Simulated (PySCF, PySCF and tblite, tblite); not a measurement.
# C6H9NS: a path driven as rotation about a bond, and NMR exchange, part 2 of 2

PySCF and tblite. Atoms count from 0.

### 9 Shieldings, end: PBE0/pcSseg-1 in chloroform

Job settings and geometry (Å):

```
{"job": {"kind": "nmr", "xc": "PBE0", "basis": "pcSseg-1", "solvent": "chloroform", "pop": false}, "charge": 0, "multiplicity": 1}
C      2.739750     0.480274    -0.347581
C      1.481366     0.150975    -0.612850
C      0.629315    -0.568523     0.323701
S      1.296888    -1.557683     1.469301
N     -0.717980    -0.508393     0.169892
C     -1.534170    -1.456417     0.895869
C     -1.383822     0.494887    -0.524332
C     -0.972936     1.745842    -0.694721
H      3.174140     0.270423     0.615870
H      3.366120     0.964542    -1.075825
H      1.040942     0.373795    -1.576717
H     -1.088047    -2.449563     0.827062
H     -2.538639    -1.471784     0.478925
H     -1.587938    -1.186243     1.953368
H     -2.345758     0.179933    -0.910424
H     -1.567454     2.439945    -1.259664
H     -0.051368     2.115778    -0.281675
```

The program printed:

```text
coarse grid: 14784 points
cycle   1  E = -686.2900140862  dE =  1.192e+00  |g| = 4.929e-01  |ddm| = 3.822e+00
cycle   2  E = -686.1869813722  dE =  1.030e-01  |g| = 8.311e-01  |ddm| = 1.295e+00
cycle   3  E = -686.3540096410  dE = -1.670e-01  |g| = 1.284e-01  |ddm| = 8.512e-01
cycle   4  E = -686.3580910264  dE = -4.081e-03  |g| = 3.572e-02  |ddm| = 1.688e-01
cycle   5  E = -686.3583877879  dE = -2.968e-04  |g| = 1.209e-02  |ddm| = 4.452e-02
cycle   6  E = -686.3584235458  dE = -3.576e-05  |g| = 3.085e-03  |ddm| = 1.204e-02
cycle   7  E = -686.3584256083  dE = -2.063e-06  |g| = 1.107e-03  |ddm| = 3.104e-03
final grid: 138336 points
cycle   8  E = -686.4084283795  dE = -4.856e-05  |g| = 1.000e-02  |ddm| = 4.540e-02
cycle   9  E = -686.4083976306  dE =  3.075e-05  |g| = 1.449e-02  |ddm| = 2.546e-02
cycle  10  E = -686.4084540385  dE = -5.641e-05  |g| = 2.681e-03  |ddm| = 1.724e-02
cycle  11  E = -686.4084556927  dE = -1.654e-06  |g| = 3.740e-04  |ddm| = 2.369e-03
cycle  12  E = -686.4084557244  dE = -3.176e-08  |g| = 1.662e-04  |ddm| = 5.387e-04
cycle  13  E = -686.4084557310  dE = -6.555e-09  |g| = 4.422e-05  |ddm| = 1.643e-04
cycle  14  E = -686.4084557315  dE = -4.943e-10  |g| = 1.383e-05  |ddm| = 5.613e-05
converged SCF energy = -686.4084557315

GIAO shielding tensors (ppm)
atom      isotropic    diamagn.    paramagn.     s11        s22        s33       span
  0 C       48.684     253.365    -204.681    -63.086     41.034    168.105    231.191
  1 C       43.201     256.751    -213.550    -68.883     46.299    152.186    221.069
  2 C      -19.934     256.107    -276.041   -154.890    -19.189    114.278    269.167
  3 S      104.778    1059.201    -954.423   -448.530     96.408    666.457   1114.987
  4 N       71.745     333.696    -261.951    -63.892    111.212    167.915    231.807
  5 C      139.623     244.276    -104.653    119.348    127.967    171.554     52.206
  6 C       43.377     253.970    -210.593    -66.979     76.211    120.900    187.879
  7 C       69.941     257.023    -187.082    -33.506     75.526    167.802    201.308
  8 H       24.680      31.544      -6.863     20.290     24.225     29.525      9.235
  9 H       25.670      28.681      -3.011     23.204     25.320     28.486      5.282
 10 H       24.395      33.020      -8.625     20.249     23.239     29.697      9.448
 11 H       27.594      29.336      -1.742     22.777     27.464     32.540      9.762
 12 H       28.449      29.015      -0.567     23.966     27.886     33.494      9.528
 13 H       28.013      28.799      -0.787     23.868     26.039     34.131     10.263
 14 H       25.004      31.223      -6.219     21.499     24.997     28.515      7.016
 15 H       26.211      29.287      -3.076     24.099     25.834     28.700      4.601
 16 H       26.626      32.938      -6.312     22.720     25.917     31.240      8.519
```

It took 22 s on 1 thread of Arm Neoverse V2, shared host; peak memory 0.95 GiB.

This run: HOMO -6.24 eV, LUMO -1.91 eV; dipole 5.03 D.

### 10 Kinetics and line shapes

Job settings and geometry (Å):

```
{"job": {"smiles": "C=CC(=S)N(C)C=C", "charge": 0, "mult": 1, "motion": "rotation", "what": "enamine", "atoms": [6, 4], "drives": [{"terms": [["t", [7, 6, 4, 2], 0.25], ["t", [7, 6, 4, 5], 0.25], ["t", [14, 6, 4, 2], 0.25], ["t", [14, 6, 4, 5], 0.25]], "by": 180, "n": 12}], "flip": [6, 4], "study": "path", "level": {"kind": "nmr", "xc": "PBE0", "basis": "pcSseg-1", "solvent": "chloroform"}, "fields": [200, 400, 700], "first": 1, "seed": 661, "kind": "path"}, "charge": 0, "multiplicity": 1}
C      2.952634    -0.214979    -0.836752
C      1.846853     0.271537    -0.288970
C      0.843789    -0.565589     0.368907
S      1.349034    -1.881578     1.232618
N     -0.460548    -0.197051     0.298270
C     -1.453479    -0.838487     1.129992
C     -0.901863     0.741918    -0.620549
C     -2.131132     1.243173    -0.684370
H      3.136022    -1.276045    -0.866454
H      3.701243     0.425103    -1.269378
H      1.673014     1.340260    -0.259701
H     -0.975441    -1.637217     1.693748
H     -2.246368    -1.258518     0.510272
H     -1.882398    -0.115104     1.825531
H     -0.161379     1.036345    -1.349466
H     -2.379715     1.950605    -1.453620
H     -2.917265     0.987658     0.001314
```

The program printed:

```text
stationary points (kcal/mol above the start)
  n  kind          group   xTB      DFT    lowest mode
  0  minimum      C1       0.00     0.00      58.4
  1  saddle       C1       4.69     3.66    -125.2
  2  minimum      C1       0.91     1.84      63.9

GFN2-xTB energies: T/K, barrier G, reaction G (kcal/mol), k forward, k back (1/s)
 150.00     3.79     0.87   9.44e+06   1.74e+08
 200.00     3.79     0.86   3.02e+08   2.61e+09
 250.00     3.80     0.84   2.47e+09   1.34e+10
 298.15     3.83     0.82    9.7e+09   3.85e+10
 350.00     3.87     0.79   2.79e+10    8.7e+10
 400.00     3.92     0.76   5.99e+10   1.56e+11
 500.00     4.06     0.70   1.75e+11   3.53e+11

PBE0/pcSseg-1 + D3(BJ), IEF-PCM chloroform energies: T/K, barrier G, reaction G (kcal/mol), k forward, k back (1/s)
 150.00     2.77     1.80   2.92e+08   1.24e+11
 200.00     2.77     1.79   3.96e+09   3.58e+11
 250.00     2.78     1.77   1.94e+10   6.86e+11
 298.15     2.81     1.75   5.45e+10   1.05e+12
 350.00     2.85     1.72   1.22e+11   1.45e+12
 400.00     2.90     1.70   2.17e+11   1.83e+12
 500.00     3.04     1.63   4.89e+11   2.53e+12
```

Barriers by level (kcal/mol; entropies in cal/(mol K)). Zero-point and thermal terms come from xTB in every row. ΔG‡ leaves symmetry out; the rate counts one path; effective ΔG‡, where given, is the barrier that would give that rate by Eyring's equation alone:

```
                                     level   ΔE‡  with zero-point   ΔH‡   ΔS‡  ΔG‡ (298 K)  ΔE of reaction  k at 298 K (1/s)  effective ΔG‡
                                  GFN2-xTB  4.69             3.82  3.67  -0.5         3.83            0.91           9.7e+09           3.83
PBE0/pcSseg-1 + D3(BJ), IEF-PCM chloroform  3.66             2.79  2.65  -0.5         2.81            1.84           5.4e+10           2.81
```

Sites that the driver pairs across this motion, and where their lines would merge (no couplings; faster rotations or exchange between molecules can average them sooner):

```
nucleus                            sites: shielding (ppm)  proton frequency (MHz)  spread (Hz)  coalescence (K)  lines at 298 K
    13C                          C7: 84.5; C7 (end): 69.9                     700         2572        not given               –
    13C                        C5: 149.3; C5 (end): 139.6                     700         1698        not given               –
    13C                          C0: 45.0; C0 (end): 48.7                     700          642        not given               –
     1H                      H14: 24.41; H14 (end): 25.00                     700          413        not given               –
     1H                      H15: 26.79; H15 (end): 26.21                     700          404        not given               –
    13C                          C6: 45.3; C6 (end): 43.4                     700          338        not given               –
     1H  H11, H12, H13: 27.66; H11, H12, H13 (end): 28.02                     700          250        not given               –
     1H                      H10: 24.71; H10 (end): 24.39                     700          218        not given               –
```

A dash: the driver gave no coalescence for this row (it judged the minor form too scarce).

Rows that set an atom against itself at the end compare its shielding in the two forms.

### 11 Shieldings, start: PBE0/pcSseg-1 in methanol

Job settings and geometry (Å):

```
{"job": {"kind": "nmr", "xc": "PBE0", "basis": "pcSseg-1", "solvent": "methanol", "pop": false}, "charge": 0, "multiplicity": 1}
C      2.952634    -0.214979    -0.836752
C      1.846853     0.271537    -0.288970
C      0.843789    -0.565589     0.368907
S      1.349034    -1.881578     1.232618
N     -0.460548    -0.197051     0.298270
C     -1.453479    -0.838487     1.129992
C     -0.901863     0.741918    -0.620549
C     -2.131132     1.243173    -0.684370
H      3.136022    -1.276045    -0.866454
H      3.701243     0.425103    -1.269378
H      1.673014     1.340260    -0.259701
H     -0.975441    -1.637217     1.693748
H     -2.246368    -1.258518     0.510272
H     -1.882398    -0.115104     1.825531
H     -0.161379     1.036345    -1.349466
H     -2.379715     1.950605    -1.453620
H     -2.917265     0.987658     0.001314
```

The program printed:

```text
coarse grid: 14784 points
cycle   1  E = -686.2971265782  dE =  1.191e+00  |g| = 4.987e-01  |ddm| = 3.836e+00
cycle   2  E = -686.2004277127  dE =  9.670e-02  |g| = 8.204e-01  |ddm| = 1.233e+00
cycle   3  E = -686.3613274328  dE = -1.609e-01  |g| = 1.178e-01  |ddm| = 7.943e-01
cycle   4  E = -686.3647561708  dE = -3.429e-03  |g| = 3.398e-02  |ddm| = 1.498e-01
cycle   5  E = -686.3650268291  dE = -2.707e-04  |g| = 1.097e-02  |ddm| = 4.012e-02
cycle   6  E = -686.3650562456  dE = -2.942e-05  |g| = 2.610e-03  |ddm| = 1.174e-02
cycle   7  E = -686.3650577366  dE = -1.491e-06  |g| = 7.143e-04  |ddm| = 2.728e-03
final grid: 138336 points
cycle   8  E = -686.4147386704  dE = -4.466e-05  |g| = 9.926e-03  |ddm| = 4.020e-02
cycle   9  E = -686.4147121785  dE =  2.649e-05  |g| = 1.391e-02  |ddm| = 2.565e-02
cycle  10  E = -686.4147646923  dE = -5.251e-05  |g| = 2.348e-03  |ddm| = 1.648e-02
cycle  11  E = -686.4147659366  dE = -1.244e-06  |g| = 3.613e-04  |ddm| = 2.030e-03
cycle  12  E = -686.4147659645  dE = -2.794e-08  |g| = 1.601e-04  |ddm| = 4.815e-04
cycle  13  E = -686.4147659704  dE = -5.906e-09  |g| = 4.404e-05  |ddm| = 1.509e-04
cycle  14  E = -686.4147659709  dE = -4.898e-10  |g| = 1.472e-05  |ddm| = 5.313e-05
converged SCF energy = -686.4147659709

GIAO shielding tensors (ppm)
atom      isotropic    diamagn.    paramagn.     s11        s22        s33       span
  0 C       44.528     252.939    -208.411    -69.128     35.210    167.503    236.631
  1 C       43.210     256.942    -213.732    -70.043     50.357    149.315    219.358
  2 C      -20.101     253.797    -273.897   -152.645    -14.731    107.074    259.719
  3 S      172.593    1058.852    -886.259   -346.664    196.192    668.251   1014.915
  4 N       68.508     333.230    -264.722    -56.878     84.732    177.670    234.548
  5 C      149.061     246.245     -97.185    127.858    141.194    178.129     50.271
  6 C       45.151     255.732    -210.581    -62.382     63.400    134.434    196.816
  7 C       83.157     255.578    -172.421     -3.863     81.027    172.307    176.170
  8 H       24.732      31.163      -6.431     19.919     24.491     29.787      9.868
  9 H       25.392      28.034      -2.642     22.735     25.319     28.123      5.388
 10 H       24.583      32.111      -7.529     21.186     23.797     28.765      7.580
 11 H       25.585      30.131      -4.546     18.213     27.467     31.075     12.862
 12 H       28.773      29.988      -1.214     25.178     26.676     34.466      9.288
 13 H       28.524      29.915      -1.391     24.164     26.429     34.978     10.815
 14 H       24.349      33.233      -8.884     20.259     23.092     29.696      9.437
 15 H       26.667      29.284      -2.617     24.608     25.892     29.500      4.892
 16 H       26.791      31.493      -4.702     24.145     24.846     31.383      7.238
```

It took 22 s on 1 thread of Arm Neoverse V2, shared host; peak memory 1 GiB.

This run: HOMO -6.35 eV, LUMO -2.00 eV; dipole 5.11 D.

### 12 Single-point energy, saddle of leg 1: PBE0/pcSseg-1 in methanol

Job settings and geometry (Å):

```
{"job": {"kind": "sp", "xc": "PBE0", "basis": "pcSseg-1", "solvent": "methanol", "pop": false}, "charge": 0, "multiplicity": 1}
C      2.935598     0.174092    -0.433740
C      1.611514     0.183721    -0.534218
C      0.736386    -0.565063     0.356920
S      1.331900    -1.563453     1.534442
N     -0.593641    -0.433179     0.191771
C     -1.498540    -1.186976     1.029182
C     -1.185681     0.421182    -0.773217
C     -1.536240     1.664940    -0.505963
H      3.424464    -0.399983     0.335931
H      3.560767     0.731262    -1.108868
H      1.119232     0.763683    -1.304815
H     -1.250792    -2.249977     0.980357
H     -2.518875    -1.026695     0.688811
H     -1.403234    -0.871824     2.071241
H     -1.368524    -0.032848    -1.742953
H     -2.011114     2.285826    -1.244611
H     -1.353219     2.105292     0.459728
```

The program printed:

```text
coarse grid: 14784 points
cycle   1  E = -686.2963657902  dE =  1.160e+00  |g| = 4.756e-01  |ddm| = 3.841e+00
cycle   2  E = -686.2134788527  dE =  8.289e-02  |g| = 7.705e-01  |ddm| = 1.234e+00
cycle   3  E = -686.3558292887  dE = -1.424e-01  |g| = 1.254e-01  |ddm| = 7.831e-01
cycle   4  E = -686.3596482436  dE = -3.819e-03  |g| = 3.611e-02  |ddm| = 1.551e-01
cycle   5  E = -686.3599237976  dE = -2.756e-04  |g| = 1.226e-02  |ddm| = 3.580e-02
cycle   6  E = -686.3599576046  dE = -3.381e-05  |g| = 3.199e-03  |ddm| = 1.270e-02
cycle   7  E = -686.3599597852  dE = -2.181e-06  |g| = 1.010e-03  |ddm| = 3.760e-03
final grid: 138336 points
cycle   8  E = -686.4090887686  dE = -3.372e-05  |g| = 9.392e-03  |ddm| = 3.428e-02
cycle   9  E = -686.4090659226  dE =  2.285e-05  |g| = 1.306e-02  |ddm| = 2.389e-02
cycle  10  E = -686.4091113697  dE = -4.545e-05  |g| = 2.550e-03  |ddm| = 1.564e-02
cycle  11  E = -686.4091128752  dE = -1.506e-06  |g| = 3.362e-04  |ddm| = 2.132e-03
cycle  12  E = -686.4091128978  dE = -2.256e-08  |g| = 1.457e-04  |ddm| = 4.206e-04
cycle  13  E = -686.4091129025  dE = -4.741e-09  |g| = 4.064e-05  |ddm| = 1.231e-04
cycle  14  E = -686.4091129029  dE = -3.672e-10  |g| = 1.392e-05  |ddm| = 4.917e-05
converged SCF energy = -686.4091129029
```

Wall time 12 s (1 thread of Arm Neoverse V2, shared host); peak memory 0.69 GiB.

In short: HOMO -6.32 eV, LUMO -1.82 eV; dipole 6.49 D.

### 13 Shieldings, end: PBE0/pcSseg-1 in methanol

Job settings and geometry (Å):

```
{"job": {"kind": "nmr", "xc": "PBE0", "basis": "pcSseg-1", "solvent": "methanol", "pop": false}, "charge": 0, "multiplicity": 1}
C      2.739750     0.480274    -0.347581
C      1.481366     0.150975    -0.612850
C      0.629315    -0.568523     0.323701
S      1.296888    -1.557683     1.469301
N     -0.717980    -0.508393     0.169892
C     -1.534170    -1.456417     0.895869
C     -1.383822     0.494887    -0.524332
C     -0.972936     1.745842    -0.694721
H      3.174140     0.270423     0.615870
H      3.366120     0.964542    -1.075825
H      1.040942     0.373795    -1.576717
H     -1.088047    -2.449563     0.827062
H     -2.538639    -1.471784     0.478925
H     -1.587938    -1.186243     1.953368
H     -2.345758     0.179933    -0.910424
H     -1.567454     2.439945    -1.259664
H     -0.051368     2.115778    -0.281675
```

The program printed:

```text
coarse grid: 14784 points
cycle   1  E = -686.2957553909  dE =  1.186e+00  |g| = 4.866e-01  |ddm| = 3.822e+00
cycle   2  E = -686.2099071437  dE =  8.585e-02  |g| = 7.859e-01  |ddm| = 1.211e+00
cycle   3  E = -686.3576689910  dE = -1.478e-01  |g| = 1.196e-01  |ddm| = 7.690e-01
cycle   4  E = -686.3611673526  dE = -3.498e-03  |g| = 3.363e-02  |ddm| = 1.509e-01
cycle   5  E = -686.3614239066  dE = -2.566e-04  |g| = 1.085e-02  |ddm| = 3.841e-02
cycle   6  E = -686.3614523154  dE = -2.841e-05  |g| = 2.665e-03  |ddm| = 1.115e-02
cycle   7  E = -686.3614538899  dE = -1.574e-06  |g| = 7.571e-04  |ddm| = 2.738e-03
final grid: 138336 points
cycle   8  E = -686.4114321858  dE = -4.976e-05  |g| = 9.754e-03  |ddm| = 4.509e-02
cycle   9  E = -686.4114084837  dE =  2.370e-05  |g| = 1.342e-02  |ddm| = 2.419e-02
cycle  10  E = -686.4114569882  dE = -4.850e-05  |g| = 2.424e-03  |ddm| = 1.567e-02
cycle  11  E = -686.4114583300  dE = -1.342e-06  |g| = 3.481e-04  |ddm| = 2.111e-03
cycle  12  E = -686.4114583557  dE = -2.562e-08  |g| = 1.550e-04  |ddm| = 4.774e-04
cycle  13  E = -686.4114583613  dE = -5.621e-09  |g| = 4.000e-05  |ddm| = 1.505e-04
cycle  14  E = -686.4114583617  dE = -3.974e-10  |g| = 1.140e-05  |ddm| = 4.760e-05
converged SCF energy = -686.4114583617

GIAO shielding tensors (ppm)
atom      isotropic    diamagn.    paramagn.     s11        s22        s33       span
  0 C       48.334     253.502    -205.168    -63.817     40.559    168.260    232.077
  1 C       42.617     256.616    -213.999    -69.417     45.090    152.178    221.595
  2 C      -19.687     256.144    -275.832   -150.344    -23.071    114.353    264.696
  3 S      146.870    1059.410    -912.540   -352.236    123.953    668.893   1021.129
  4 N       68.179     333.645    -265.466    -69.765    106.045    168.256    238.021
  5 C      139.453     244.368    -104.915    119.311    127.666    171.381     52.070
  6 C       43.021     253.966    -210.945    -67.263     75.163    121.162    188.425
  7 C       68.824     257.168    -188.345    -34.983     73.472    167.982    202.965
  8 H       24.683      31.585      -6.902     20.244     24.233     29.570      9.326
  9 H       25.574      28.599      -3.025     23.115     25.196     28.411      5.296
 10 H       24.307      32.887      -8.580     20.208     23.157     29.557      9.348
 11 H       27.635      29.350      -1.715     22.830     27.529     32.546      9.716
 12 H       28.278      28.820      -0.542     23.753     27.685     33.397      9.644
 13 H       28.040      28.801      -0.762     23.915     26.073     34.131     10.216
 14 H       24.895      31.053      -6.158     21.348     24.962     28.375      7.027
 15 H       26.094      29.203      -3.109     24.004     25.717     28.562      4.558
 16 H       26.579      32.926      -6.347     22.669     25.853     31.216      8.547
```

Wall time 23 s (1 thread of Arm Neoverse V2, shared host); peak memory 1 GiB.

This run: HOMO -6.36 eV, LUMO -1.96 eV; dipole 5.63 D.

### 14 Second level: PBE0/pcSseg-1 + D3(BJ), IEF-PCM methanol

Job settings and geometry (Å):

```
{"job": {"smiles": "C=CC(=S)N(C)C=C", "charge": 0, "mult": 1, "motion": "rotation", "what": "enamine", "atoms": [6, 4], "drives": [{"terms": [["t", [7, 6, 4, 2], 0.25], ["t", [7, 6, 4, 5], 0.25], ["t", [14, 6, 4, 2], 0.25], ["t", [14, 6, 4, 5], 0.25]], "by": 180, "n": 12}], "flip": [6, 4], "study": "path", "level": {"kind": "nmr", "xc": "PBE0", "basis": "pcSseg-1", "solvent": "methanol", "wide": true}, "fields": [200, 400, 700], "first": 1, "seed": 661, "kind": "pathvar"}, "charge": 0, "multiplicity": 1}
C      2.952634    -0.214979    -0.836752
C      1.846853     0.271537    -0.288970
C      0.843789    -0.565589     0.368907
S      1.349034    -1.881578     1.232618
N     -0.460548    -0.197051     0.298270
C     -1.453479    -0.838487     1.129992
C     -0.901863     0.741918    -0.620549
C     -2.131132     1.243173    -0.684370
H      3.136022    -1.276045    -0.866454
H      3.701243     0.425103    -1.269378
H      1.673014     1.340260    -0.259701
H     -0.975441    -1.637217     1.693748
H     -2.246368    -1.258518     0.510272
H     -1.882398    -0.115104     1.825531
H     -0.161379     1.036345    -1.349466
H     -2.379715     1.950605    -1.453620
H     -2.917265     0.987658     0.001314
```

The program printed:

```text
stationary points (kcal/mol above the start)
  n  kind          group   xTB      DFT    lowest mode
  0  minimum      C1       0.00     0.00      58.4
  1  saddle       C1       4.69     3.45    -125.2
  2  minimum      C1       0.91     1.79      63.9

GFN2-xTB energies: T/K, barrier G, reaction G (kcal/mol), k forward, k back (1/s)
 150.00     3.79     0.87   9.44e+06   1.74e+08
 200.00     3.79     0.86   3.02e+08   2.61e+09
 250.00     3.80     0.84   2.47e+09   1.34e+10
 298.15     3.83     0.82    9.7e+09   3.85e+10
 350.00     3.87     0.79   2.79e+10    8.7e+10
 400.00     3.92     0.76   5.99e+10   1.56e+11
 500.00     4.06     0.70   1.75e+11   3.53e+11

PBE0/pcSseg-1 + D3(BJ), IEF-PCM chloroform energies: T/K, barrier G, reaction G (kcal/mol), k forward, k back (1/s)
 150.00     2.77     1.80   2.92e+08   1.24e+11
 200.00     2.77     1.79   3.96e+09   3.58e+11
 250.00     2.78     1.77   1.94e+10   6.86e+11
 298.15     2.81     1.75   5.45e+10   1.05e+12
 350.00     2.85     1.72   1.22e+11   1.45e+12
 400.00     2.90     1.70   2.17e+11   1.83e+12
 500.00     3.04     1.63   4.89e+11   2.53e+12

PBE0/pcSseg-1 + D3(BJ), IEF-PCM methanol energies: T/K, barrier G, reaction G (kcal/mol), k forward, k back (1/s)
 150.00     2.55     1.75   5.92e+08   2.08e+11
 200.00     2.56     1.73   6.72e+09   5.28e+11
 250.00     2.57     1.72   2.96e+10   9.36e+11
 298.15     2.60     1.69   7.78e+10   1.36e+12
 350.00     2.64     1.67   1.65e+11   1.81e+12
 400.00     2.69     1.64   2.83e+11   2.22e+12
 500.00     2.83     1.58   6.05e+11   2.95e+12
```

Barriers by level (kcal/mol; entropies in cal/(mol K)). Zero-point and thermal terms come from xTB in every row. ΔG‡ leaves symmetry out; the rate counts one path; effective ΔG‡, where given, is the barrier that would give that rate by Eyring's equation alone:

```
                                     level   ΔE‡  with zero-point   ΔH‡   ΔS‡  ΔG‡ (298 K)  ΔE of reaction  k at 298 K (1/s)  effective ΔG‡
                                  GFN2-xTB  4.69             3.82  3.67  -0.5         3.83            0.91           9.7e+09           3.83
PBE0/pcSseg-1 + D3(BJ), IEF-PCM chloroform  3.66             2.79  2.65  -0.5         2.81            1.84           5.4e+10           2.81
  PBE0/pcSseg-1 + D3(BJ), IEF-PCM methanol  3.45             2.58  2.44  -0.5         2.60            1.79           7.8e+10           2.60
```

### 15 What came out

This closing draws on all 2 parts.

| quantity | value |
| --- | --- |
| barrier (PBE0/pcSseg-1 + D3(BJ), IEF-PCM chloroform) | ΔE‡ 3.7, ΔG‡(298 K) 2.8 kcal/mol |
| barrier (GFN2-xTB) | ΔE‡ 4.7 kcal/mol |
| rate at 298 K | 5.4e+10 s⁻¹ |
| end of the path | 1.8 kcal/mol from the start |

DFT puts the top 3.7 kcal/mol above the start (xTB: 4.7); the rate from the DFT barrier is 5.4e+10 s⁻¹ at 298 K. An error of 1.4 kcal/mol changes that rate tenfold. PBE0/pcSseg-1 + D3(BJ), IEF-PCM methanol moves the barrier from 3.7 to 3.5 kcal/mol.
